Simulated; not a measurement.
AlBrClHO, SMILES [OH][Al]([Cl])[Br]: an atomisation energy, run with the program's Python interface.

Contents of `albrclho.xyz`:
```text
5

O    -0.07480    1.40750    0.42890
Al   -0.14040   -0.35510    0.08680
Cl    1.10930   -1.70140    1.26850
Br   -1.43780   -1.22270   -1.63790
H     0.59370    1.79810   -0.18780
```

`tae_albrclho.py`:
```python
"""Energy to split AlBrClHO into its atoms."""

from collections import Counter

import dft as az


def energy(molecule, charge=0, unpaired=0):
    calc = molecule.calculation().basis(gaussian="cc-pVDZ").functional("PBE0", dispersion="d4")
    if charge:
        calc = calc.charge(charge)
    if unpaired:
        calc = calc.spin("collinear", total=unpaired)
    return calc.run(threads=1, pin="off").report["free_energy_ev"]

geometry = az.Crystal.molecule_from_extxyz("albrclho.xyz")

# Hund ground states
unpaired = {"O": 2, "Al": 1, "Cl": 1, "Br": 1, "H": 1}
counts = Counter(site.symbol for site in geometry.cartesian_sites)
atom_energy = {s: energy(az.Crystal.molecule().atom(s, (0, 0, 0)), 0, unpaired[s]) for s in counts}
whole = energy(geometry, 0, 0)
for s, e in atom_energy.items():
    print(f"{s:2s} x{counts[s]}  {e:14.5f} eV")
print(f"AlBrClHO: {whole:.5f} eV")
split = sum(counts[s] * e for s, e in atom_energy.items()) - whole
print(f"atomisation energy (no zero-point term): {96.485332 * split:.1f} kJ/mol, {split / sum(counts.values()):.3f} eV an atom")
```

What does it cost to take this molecule apart into atoms?

1609.7 kJ/mol from the electronic energies, without the zero-point term.

The output:

```console
$ python tae_albrclho.py
O  x1     -2040.66463 eV
Al x1     -6591.85542 eV
Cl x1    -12516.97454 eV
Br x1    -70036.24996 eV
H  x1       -13.61358 eV
AlBrClHO: -91216.04200 eV
atomisation energy (no zero-point term): 1609.7 kJ/mol, 3.337 eV an atom
```

Total energies depend on the basis set; only differences at equal settings carry meaning. The geometry is a force-field or estimated start, not a minimum of this method, and the basis set is short of its limit. All parts are taken at fixed geometry, without zero-point energy. For Al to Cl the sets with a tight d function, cc-pV(X+d)Z, are usual. The spin-orbit lowering of heavy atoms is left out. The whole script took 4.5 s on 1 thread of Arm Neoverse V2, on a shared host, peak memory 0.24 GiB.
